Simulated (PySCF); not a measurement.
# CH₉GeNOSi: core binding energies at several levels of theory, part 2 of 3

PySCF 2.14.0. Atoms count from 0. The steps go on from the part before.

### 6 Core holes by ΔSCF: PBE, X2C

Job settings and geometry (Å):

```
{"job": {"kind": "xps", "xc": "PBE"}, "charge": 0, "multiplicity": 1}
C      1.732593    -0.350359     0.914295
N      1.303195    -0.239003    -0.459353
Ge     0.247453     1.087594    -1.097425
O     -1.459461     0.888341    -0.585280
Si    -2.232092    -0.363772     0.170836
H      1.055655    -0.948870     1.553642
H      2.739977    -0.795218     0.984469
H      1.798234     0.651833     1.366991
H      1.295454    -1.116284    -0.967755
H      0.708435     2.418161    -0.490889
H      0.259076     1.018516    -2.629680
H     -3.686620    -0.043625     0.246212
H     -2.061864    -1.652132    -0.576790
H     -1.711471    -0.574025     1.560087
```

With the program's defaults for keys left out, this is: delta-SCF UKS PBE, pcX-2 on the ionised atom, pcseg-1 elsewhere, spin-free X2C.

Log:

```text
ground state, core basis on atom 0 (C), 163 functions
  cycle   1  E = -2556.79774801  |g| = 9.03e-01
  cycle   2  E = -2555.82042696  |g| = 2.28e+00
  cycle   3  E = -2556.94139521  |g| = 3.12e-01
  cycle   4  E = -2556.95751612  |g| = 1.90e-01
  cycle   5  E = -2556.96520471  |g| = 4.82e-02
  cycle   6  E = -2556.96573730  |g| = 1.30e-02
  cycle   7  E = -2556.96577175  |g| = 2.38e-03
  cycle   8  E = -2556.96577477  |g| = 6.39e-04
  cycle   9  E = -2556.96577528  |g| = 9.28e-05
  E(ground) = -2556.97025193 Eh
hole in C 1s of atom 0
  cycle   1  E = -2545.73029976  |g| = 1.52e+00
  cycle   2  E = -2542.43394617  |g| = 2.71e+00
  cycle   3  E = -2545.50280146  |g| = 1.23e+00
  cycle   4  E = -2546.16613760  |g| = 5.29e-01
  cycle   5  E = -2546.27016844  |g| = 1.45e-01
  cycle   6  E = -2546.27778932  |g| = 6.17e-02
  cycle   7  E = -2546.27921701  |g| = 1.90e-02
  cycle   8  E = -2546.27936023  |g| = 4.36e-03
  cycle   9  E = -2546.27937490  |g| = 7.60e-04
  cycle  10  E = -2546.27937535  |g| = 2.44e-04
  E(ion) = -2546.28383323 Eh   <S^2> = 0.7609   hole on atom = 1.000   binding energy = 290.792 eV
ground state, core basis on atom 1 (N), 163 functions
  cycle   1  E = -2556.97975890  |g| = 9.19e-02
  cycle   2  E = -2556.97932927  |g| = 5.12e-02
  cycle   3  E = -2556.97877391  |g| = 7.27e-02
  cycle   4  E = -2556.97986014  |g| = 1.01e-02
  cycle   5  E = -2556.97988074  |g| = 1.89e-03
  cycle   6  E = -2556.97988227  |g| = 3.89e-04
  E(ground) = -2556.98443140 Eh
hole in N 1s of atom 1
  cycle   1  E = -2541.43318411  |g| = 1.89e+00
  cycle   2  E = -2538.39604015  |g| = 2.97e+00
  cycle   3  E = -2541.80629492  |g| = 8.62e-01
  cycle   4  E = -2541.83483725  |g| = 8.77e-01
  cycle   5  E = -2542.13544418  |g| = 1.55e-01
  cycle   6  E = -2542.14595071  |g| = 2.40e-02
  cycle   7  E = -2542.14621022  |g| = 6.12e-03
  cycle   8  E = -2542.14623650  |g| = 1.54e-03
  cycle   9  E = -2542.14623808  |g| = 3.04e-04
  E(ion) = -2542.15062148 Eh   <S^2> = 0.7592   hole on atom = 1.000   binding energy = 403.649 eV
ground state, core basis on atom 3 (O), 163 functions
  cycle   1  E = -2556.99843422  |g| = 1.22e-01
  cycle   2  E = -2556.99518469  |g| = 1.41e-01
  cycle   3  E = -2556.99734677  |g| = 9.47e-02
  cycle   4  E = -2556.99904519  |g| = 8.09e-03
  cycle   5  E = -2556.99906181  |g| = 2.95e-03
  cycle   6  E = -2556.99906138  |g| = 5.56e-04
  cycle   7  E = -2556.99906100  |g| = 1.11e-04
  E(ground) = -2557.00320734 Eh
hole in O 1s of atom 3
  cycle   1  E = -2536.45341781  |g| = 2.26e+00
  cycle   2  E = -2535.07533260  |g| = 2.68e+00
  cycle   3  E = -2536.98990811  |g| = 8.22e-01
  cycle   4  E = -2536.97528096  |g| = 7.97e-01
  cycle   5  E = -2537.29197261  |g| = 1.49e-01
  cycle   6  E = -2537.30222125  |g| = 3.28e-02
  cycle   7  E = -2537.30273496  |g| = 1.03e-02
  cycle   8  E = -2537.30279379  |g| = 2.18e-03
  cycle   9  E = -2537.30279435  |g| = 5.75e-04
  cycle  10  E = -2537.30279458  |g| = 7.88e-05
  E(ion) = -2537.30690676 Eh   <S^2> = 0.7575   hole on atom = 1.000   binding energy = 535.964 eV
ground state, core basis on atom 4 (Si), 174 functions
  cycle   1  E = -2557.03793004  |g| = 2.79e-01
  cycle   2  E = -2557.03304419  |g| = 1.85e-01
  cycle   3  E = -2557.02818155  |g| = 2.38e-01
  cycle   4  E = -2557.03907468  |g| = 2.83e-02
  cycle   5  E = -2557.03921634  |g| = 1.03e-02
  cycle   6  E = -2557.03924183  |g| = 1.43e-03
  cycle   7  E = -2557.03924141  |g| = 2.91e-04
  E(ground) = -2557.04359645 Eh
hole in Si 1s of atom 4
  cycle   1  E = -2488.20843108  |g| = 4.41e+00
  cycle   2  E = -2486.66175244  |g| = 2.66e+00
  cycle   3  E = -2482.97261493  |g| = 3.03e+00
  cycle   4  E = -2489.02382417  |g| = 7.30e-01
  cycle   5  E = -2488.99261952  |g| = 8.54e-01
  cycle   6  E = -2489.27502693  |g| = 1.46e-01
  cycle   7  E = -2489.28596053  |g| = 6.25e-02
  cycle   8  E = -2489.28802849  |g| = 2.00e-02
  cycle   9  E = -2489.28822494  |g| = 6.36e-03
  cycle  10  E = -2489.28824470  |g| = 1.97e-03
  cycle  11  E = -2489.28824707  |g| = 5.98e-04
  cycle  12  E = -2489.28824902  |g| = 1.31e-04
  E(ion) = -2489.29259875 Eh   <S^2> = 0.7514   hole on atom = 1.000   binding energy = 1843.599 eV
hole in Si 2p of atom 4
  cycle   1  E = -2552.79714567  |g| = 1.23e+00
  cycle   2  E = -2551.18592176  |g| = 1.70e+00
  cycle   3  E = -2552.62210639  |g| = 9.86e-01
  cycle   4  E = -2553.08019255  |g| = 2.43e-01
  cycle   5  E = -2553.09425576  |g| = 2.64e-01
  cycle   6  E = -2553.11974257  |g| = 7.80e-02
  cycle   7  E = -2553.12225022  |g| = 2.27e-02
  cycle   8  E = -2553.12251021  |g| = 4.91e-03
  cycle   9  E = -2553.12252375  |g| = 1.04e-03
  cycle  10  E = -2553.12252527  |g| = 3.91e-04
  E(ion) = -2553.12686566 Eh   <S^2> = 0.7516   hole on atom = 1.002   binding energy = 106.580 eV
  2p3/2 = 106.340 eV   2p1/2 = 106.965 eV
```

Wall time 26 s (1 thread of Arm Neoverse V2, shared host); peak memory 0.57 GiB.

The holes in one table. −ε is the ground-state orbital energy:

| hole | stands for | environment | ΔSCF (eV; 2p as the shell's mean) | −ε (eV) | ⟨S²⟩ |
| --- | --- | --- | --- | --- | --- |
| C1s on C0 | C0 | methyl carbon bonded to N | 290.79 | 269.9 | 0.761 |
| N1s on N1 | N1 | nitrogen bonded to C, Ge, H | 403.65 | 380.6 | 0.759 |
| O1s on O3 | O3 | oxygen bonded to Ge, Si | 535.96 | 510.1 | 0.757 |
| Si1s on Si4 | Si4 | silicon bonded to O, 3 H | 1843.60 | 1783.7 | 0.751 |
| Si2p on Si4 | Si4 | silicon bonded to O, 3 H | 106.55 | 94.2 | 0.752 |

With the spin-orbit splitting: Si4 2p3/2 106.34, 2p1/2 106.96 eV. The table gives each 2p level as the mean over the whole 2p shell (two parts 2p3/2, one part 2p1/2), which differs a little from the single hole in the log.

### 7 Core holes by ΔSCF: HF, X2C

Same as in step 6 but for these lines:

```diff
@@ -1,2 +1,2 @@
-{"job": {"kind": "xps", "xc": "PBE"}, "charge": 0, "multiplicity": 1}
+{"job": {"kind": "xps", "xc": "HF"}, "charge": 0, "multiplicity": 1}
 C      1.732593    -0.350359     0.914295
```

Method: delta-SCF UKS HF, pcX-2 on the ionised atom, pcseg-1 elsewhere, spin-free X2C.

Log:

```text
ground state, core basis on atom 0 (C), 163 functions
  cycle   1  E = -2554.22233722  |g| = 5.98e-01
  cycle   2  E = -2554.28739243  |g| = 3.91e-01
  cycle   3  E = -2554.31693047  |g| = 6.94e-02
  cycle   4  E = -2554.31843725  |g| = 1.31e-02
  cycle   5  E = -2554.31849033  |g| = 3.69e-03
  cycle   6  E = -2554.31849584  |g| = 1.29e-03
  cycle   7  E = -2554.31849677  |g| = 4.12e-04
  E(ground) = -2554.31849677 Eh
hole in C 1s of atom 0
  cycle   1  E = -2543.05463436  |g| = 1.49e+00
  cycle   2  E = -2543.41314368  |g| = 7.50e-01
  cycle   3  E = -2543.59505384  |g| = 1.06e-01
  cycle   4  E = -2543.59976234  |g| = 2.42e-02
  cycle   5  E = -2543.60034845  |g| = 1.63e-02
  cycle   6  E = -2543.60078988  |g| = 9.33e-03
  cycle   7  E = -2543.60102242  |g| = 2.65e-03
  cycle   8  E = -2543.60103909  |g| = 6.76e-04
  cycle   9  E = -2543.60103978  |g| = 3.13e-04
  E(ion) = -2543.60103978 Eh   <S^2> = 0.7894   hole on atom = 1.000   binding energy = 291.637 eV
ground state, core basis on atom 1 (N), 163 functions
  cycle   1  E = -2554.33620594  |g| = 3.40e-02
  cycle   2  E = -2554.33633800  |g| = 6.65e-03
  cycle   3  E = -2554.33634631  |g| = 3.62e-03
  cycle   4  E = -2554.33634899  |g| = 5.29e-04
  cycle   5  E = -2554.33634911  |g| = 2.14e-04
  E(ground) = -2554.33634911 Eh
hole in N 1s of atom 1
  cycle   1  E = -2538.78060742  |g| = 1.85e+00
  cycle   2  E = -2539.18063077  |g| = 1.06e+00
  cycle   3  E = -2539.48288023  |g| = 1.17e-01
  cycle   4  E = -2539.48768625  |g| = 2.89e-02
  cycle   5  E = -2539.48819494  |g| = 1.70e-02
  cycle   6  E = -2539.48851344  |g| = 7.69e-03
  cycle   7  E = -2539.48861470  |g| = 2.48e-03
  cycle   8  E = -2539.48862444  |g| = 8.48e-04
  cycle   9  E = -2539.48862550  |g| = 3.13e-04
  E(ion) = -2539.48862550 Eh   <S^2> = 0.7779   hole on atom = 1.000   binding energy = 404.027 eV
ground state, core basis on atom 3 (O), 163 functions
  cycle   1  E = -2554.35692639  |g| = 4.82e-02
  cycle   2  E = -2554.35720252  |g| = 1.94e-02
  cycle   3  E = -2554.35726811  |g| = 7.21e-03
  cycle   4  E = -2554.35727821  |g| = 8.30e-04
  cycle   5  E = -2554.35727840  |g| = 3.61e-04
  E(ground) = -2554.35727840 Eh
hole in O 1s of atom 3
  cycle   1  E = -2533.80976114  |g| = 2.21e+00
  cycle   2  E = -2534.32839625  |g| = 1.21e+00
  cycle   3  E = -2534.64525031  |g| = 1.05e-01
  cycle   4  E = -2534.64842190  |g| = 2.63e-02
  cycle   5  E = -2534.64880939  |g| = 1.45e-02
  cycle   6  E = -2534.64900410  |g| = 5.04e-03
  cycle   7  E = -2534.64903734  |g| = 1.28e-03
  cycle   8  E = -2534.64903994  |g| = 5.77e-04
  cycle   9  E = -2534.64904082  |g| = 3.60e-04
  E(ion) = -2534.64904082 Eh   <S^2> = 0.7699   hole on atom = 1.000   binding energy = 536.288 eV
ground state, core basis on atom 4 (Si), 174 functions
  cycle   1  E = -2554.39387292  |g| = 8.80e-02
  cycle   2  E = -2554.39430247  |g| = 3.83e-02
  cycle   3  E = -2554.39453167  |g| = 1.28e-02
  cycle   4  E = -2554.39456298  |g| = 1.02e-03
  cycle   5  E = -2554.39456341  |g| = 4.03e-04
  E(ground) = -2554.39456341 Eh
hole in Si 1s of atom 4
  cycle   1  E = -2485.44121543  |g| = 4.31e+00
  cycle   2  E = -2486.38699688  |g| = 9.93e-01
  cycle   3  E = -2486.47667188  |g| = 9.78e-02
  cycle   4  E = -2486.47880300  |g| = 4.46e-02
  cycle   5  E = -2486.47955484  |g| = 7.99e-03
  cycle   6  E = -2486.47960338  |g| = 3.12e-03
  cycle   7  E = -2486.47961924  |g| = 1.66e-03
  cycle   8  E = -2486.47962522  |g| = 8.69e-04
  cycle   9  E = -2486.47962678  |g| = 3.53e-04
  E(ion) = -2486.47962678 Eh   <S^2> = 0.7543   hole on atom = 1.000   binding energy = 1848.060 eV
hole in Si 2p of atom 4
  cycle   1  E = -2550.15695528  |g| = 1.20e+00
  cycle   2  E = -2550.44211124  |g| = 3.83e-01
  cycle   3  E = -2550.46658534  |g| = 4.10e-02
  cycle   4  E = -2550.46713577  |g| = 2.36e-02
  cycle   5  E = -2550.46739002  |g| = 6.83e-03
  cycle   6  E = -2550.46744697  |g| = 3.45e-03
  cycle   7  E = -2550.46747067  |g| = 1.56e-03
  cycle   8  E = -2550.46747542  |g| = 7.40e-04
  cycle   9  E = -2550.46747625  |g| = 2.81e-04
  E(ion) = -2550.46747625 Eh   <S^2> = 0.7573   hole on atom = 1.002   binding energy = 106.861 eV
  2p3/2 = 106.658 eV   2p1/2 = 107.253 eV
```

It took 33 s on 1 thread of Arm Neoverse V2, shared host; peak memory 0.64 GiB.

Binding energies by hole, beside the orbital energy of the ground state; the difference holds orbital relaxation and, for a density functional, its self-interaction error:

```csv
hole,stands for,environment,ΔSCF (eV; 2p as the shell's mean),−ε (eV),⟨S²⟩
C1s on C0,C0,methyl carbon bonded to N,291.64,306.5,0.789
N1s on N1,N1,"nitrogen bonded to C, Ge, H",404.03,423.3,0.778
O1s on O3,O3,"oxygen bonded to Ge, Si",536.29,559.1,0.770
Si1s on Si4,Si4,"silicon bonded to O, 3 H",1848.06,1876.3,0.754
Si2p on Si4,Si4,"silicon bonded to O, 3 H",106.86,115.3,0.757
```

With the spin-orbit splitting: Si4 2p3/2 106.66, 2p1/2 107.25 eV. The table gives each 2p level as the mean over the whole 2p shell (two parts 2p3/2, one part 2p1/2), which differs a little from the single hole in the log.

### 8 Core holes by ΔSCF: SCAN, X2C

Same as in step 7 but for these lines:

```diff
@@ -1,2 +1,2 @@
-{"job": {"kind": "xps", "xc": "HF"}, "charge": 0, "multiplicity": 1}
+{"job": {"kind": "xps", "basis": "pcX-1"}, "charge": 0, "multiplicity": 1}
 C      1.732593    -0.350359     0.914295
```

Method: delta-SCF UKS SCAN, pcX-1 on the ionised atom, pcseg-1 elsewhere, spin-free X2C.

Log:

```text
ground state, core basis on atom 0 (C), 142 functions
  cycle   1  E = -2557.36661036  |g| = 8.24e-01
  cycle   2  E = -2556.83658062  |g| = 1.78e+00
  cycle   3  E = -2557.49115403  |g| = 2.36e-01
  cycle   4  E = -2557.50138684  |g| = 1.15e-01
  cycle   5  E = -2557.50440131  |g| = 2.44e-02
  cycle   6  E = -2557.50454121  |g| = 6.62e-03
  cycle   7  E = -2557.50455379  |g| = 1.31e-03
  cycle   8  E = -2557.50455316  |g| = 4.18e-04
  E(ground) = -2557.67695029 Eh
hole in C 1s of atom 0
  cycle   1  E = -2546.23449259  |g| = 1.50e+00
  cycle   2  E = -2544.80643853  |g| = 2.09e+00
  cycle   3  E = -2546.54733043  |g| = 7.08e-01
  cycle   4  E = -2546.68769231  |g| = 4.92e-01
  cycle   5  E = -2546.77999318  |g| = 1.13e-01
  cycle   6  E = -2546.78340362  |g| = 6.81e-02
  cycle   7  E = -2546.78530568  |g| = 9.94e-03
  cycle   8  E = -2546.78536881  |g| = 4.81e-03
  cycle   9  E = -2546.78539170  |g| = 1.87e-03
  cycle  10  E = -2546.78539915  |g| = 7.74e-04
  cycle  11  E = -2546.78540138  |g| = 2.15e-04
  E(ion) = -2546.95679676 Eh   <S^2> = 0.7699   hole on atom = 1.000   binding energy = 291.710 eV
ground state, core basis on atom 1 (N), 142 functions
  cycle   1  E = -2557.50509738  |g| = 5.15e-02
  cycle   2  E = -2557.50442452  |g| = 7.51e-02
  cycle   3  E = -2557.50559120  |g| = 1.24e-02
  cycle   4  E = -2557.50561751  |g| = 6.59e-03
  cycle   5  E = -2557.50562576  |g| = 2.09e-03
  cycle   6  E = -2557.50562670  |g| = 2.31e-04
  E(ground) = -2557.67686609 Eh
hole in N 1s of atom 1
  cycle   1  E = -2541.93011133  |g| = 1.87e+00
  cycle   2  E = -2541.12161089  |g| = 2.15e+00
  cycle   3  E = -2542.53963364  |g| = 5.17e-01
  cycle   4  E = -2542.54260871  |g| = 4.92e-01
  cycle   5  E = -2542.63832715  |g| = 7.31e-02
  cycle   6  E = -2542.64045897  |g| = 1.11e-02
  cycle   7  E = -2542.64051265  |g| = 4.23e-03
  cycle   8  E = -2542.64052470  |g| = 1.24e-03
  cycle   9  E = -2542.64052578  |g| = 5.71e-04
  cycle  10  E = -2542.64052657  |g| = 1.47e-04
  E(ion) = -2542.81117038 Eh   <S^2> = 0.7655   hole on atom = 1.000   binding energy = 404.516 eV
ground state, core basis on atom 3 (O), 142 functions
  cycle   1  E = -2557.50920314  |g| = 4.15e-02
  cycle   2  E = -2557.50856115  |g| = 6.63e-02
  cycle   3  E = -2557.50946516  |g| = 5.93e-03
  cycle   4  E = -2557.50946874  |g| = 4.04e-03
  cycle   5  E = -2557.50947357  |g| = 6.25e-04
  cycle   6  E = -2557.50947374  |g| = 1.14e-04
  E(ground) = -2557.67948530 Eh
hole in O 1s of atom 3
  cycle   1  E = -2536.93137092  |g| = 2.23e+00
  cycle   2  E = -2536.02063980  |g| = 2.37e+00
  cycle   3  E = -2537.53771567  |g| = 7.16e-01
  cycle   4  E = -2537.58029591  |g| = 6.04e-01
  cycle   5  E = -2537.76418090  |g| = 1.00e-01
  cycle   6  E = -2537.76900948  |g| = 1.72e-02
  cycle   7  E = -2537.76914645  |g| = 6.25e-03
  cycle   8  E = -2537.76916984  |g| = 1.94e-03
  cycle   9  E = -2537.76916932  |g| = 6.45e-04
  cycle  10  E = -2537.76916907  |g| = 1.91e-04
  E(ion) = -2537.94028814 Eh   <S^2> = 0.7633   hole on atom = 1.000   binding energy = 537.131 eV
ground state, core basis on atom 4 (Si), 154 functions
  cycle   1  E = -2557.60372857  |g| = 1.85e-01
  cycle   2  E = -2557.60345064  |g| = 6.22e-02
  cycle   3  E = -2557.60251696  |g| = 8.76e-02
  cycle   4  E = -2557.60396618  |g| = 1.40e-02
  cycle   5  E = -2557.60400041  |g| = 2.83e-03
  cycle   6  E = -2557.60400173  |g| = 4.59e-04
  E(ground) = -2557.73489828 Eh
hole in Si 1s of atom 4
  cycle   1  E = -2488.66693441  |g| = 4.35e+00
  cycle   2  E = -2487.56315460  |g| = 2.36e+00
  cycle   3  E = -2485.90199287  |g| = 2.56e+00
  cycle   4  E = -2489.43447699  |g| = 7.59e-01
  cycle   5  E = -2489.55599381  |g| = 6.26e-01
  cycle   6  E = -2489.71231528  |g| = 6.25e-02
  cycle   7  E = -2489.71330633  |g| = 5.28e-02
  cycle   8  E = -2489.71466573  |g| = 1.22e-02
  cycle   9  E = -2489.71473683  |g| = 3.53e-03
  cycle  10  E = -2489.71474328  |g| = 6.53e-04
  cycle  11  E = -2489.71474337  |g| = 1.22e-04
  E(ion) = -2489.85459191 Eh   <S^2> = 0.7522   hole on atom = 1.000   binding energy = 1847.117 eV
hole in Si 2p of atom 4
  cycle   1  E = -2553.32505758  |g| = 1.22e+00
  cycle   2  E = -2552.06851687  |g| = 1.50e+00
  cycle   3  E = -2553.19833029  |g| = 9.27e-01
  cycle   4  E = -2553.60533310  |g| = 2.21e-01
  cycle   5  E = -2553.62023356  |g| = 2.20e-01
  cycle   6  E = -2553.63867478  |g| = 5.66e-02
  cycle   7  E = -2553.64001914  |g| = 1.36e-02
  cycle   8  E = -2553.64010694  |g| = 3.51e-03
  cycle   9  E = -2553.64011105  |g| = 8.03e-04
  cycle  10  E = -2553.64010920  |g| = 2.69e-04
  E(ion) = -2553.78239829 Eh   <S^2> = 0.7513   hole on atom = 1.003   binding energy = 107.553 eV
  2p3/2 = 107.306 eV   2p1/2 = 107.928 eV
```

It took 30 s on 1 thread of Arm Neoverse V2, shared host; peak memory 0.45 GiB.

The holes in one table. −ε is the ground-state orbital energy:

```
       hole  stands for                  environment  ΔSCF (eV; 2p as the shell's mean)  −ε (eV)   ⟨S²⟩
  C1s on C0          C0    methyl carbon bonded to N                             291.71    274.3  0.770
  N1s on N1          N1  nitrogen bonded to C, Ge, H                             404.52    385.7  0.765
  O1s on O3          O3      oxygen bonded to Ge, Si                             537.13    515.9  0.763
Si1s on Si4         Si4     silicon bonded to O, 3 H                            1847.12   1793.7  0.752
Si2p on Si4         Si4     silicon bonded to O, 3 H                             107.51     96.5  0.751
```

With the spin-orbit splitting: Si4 2p3/2 107.31, 2p1/2 107.93 eV. The table gives each 2p level as the mean over the whole 2p shell (two parts 2p3/2, one part 2p1/2), which differs a little from the single hole in the log.

(Part 2 of 3 ends here.)
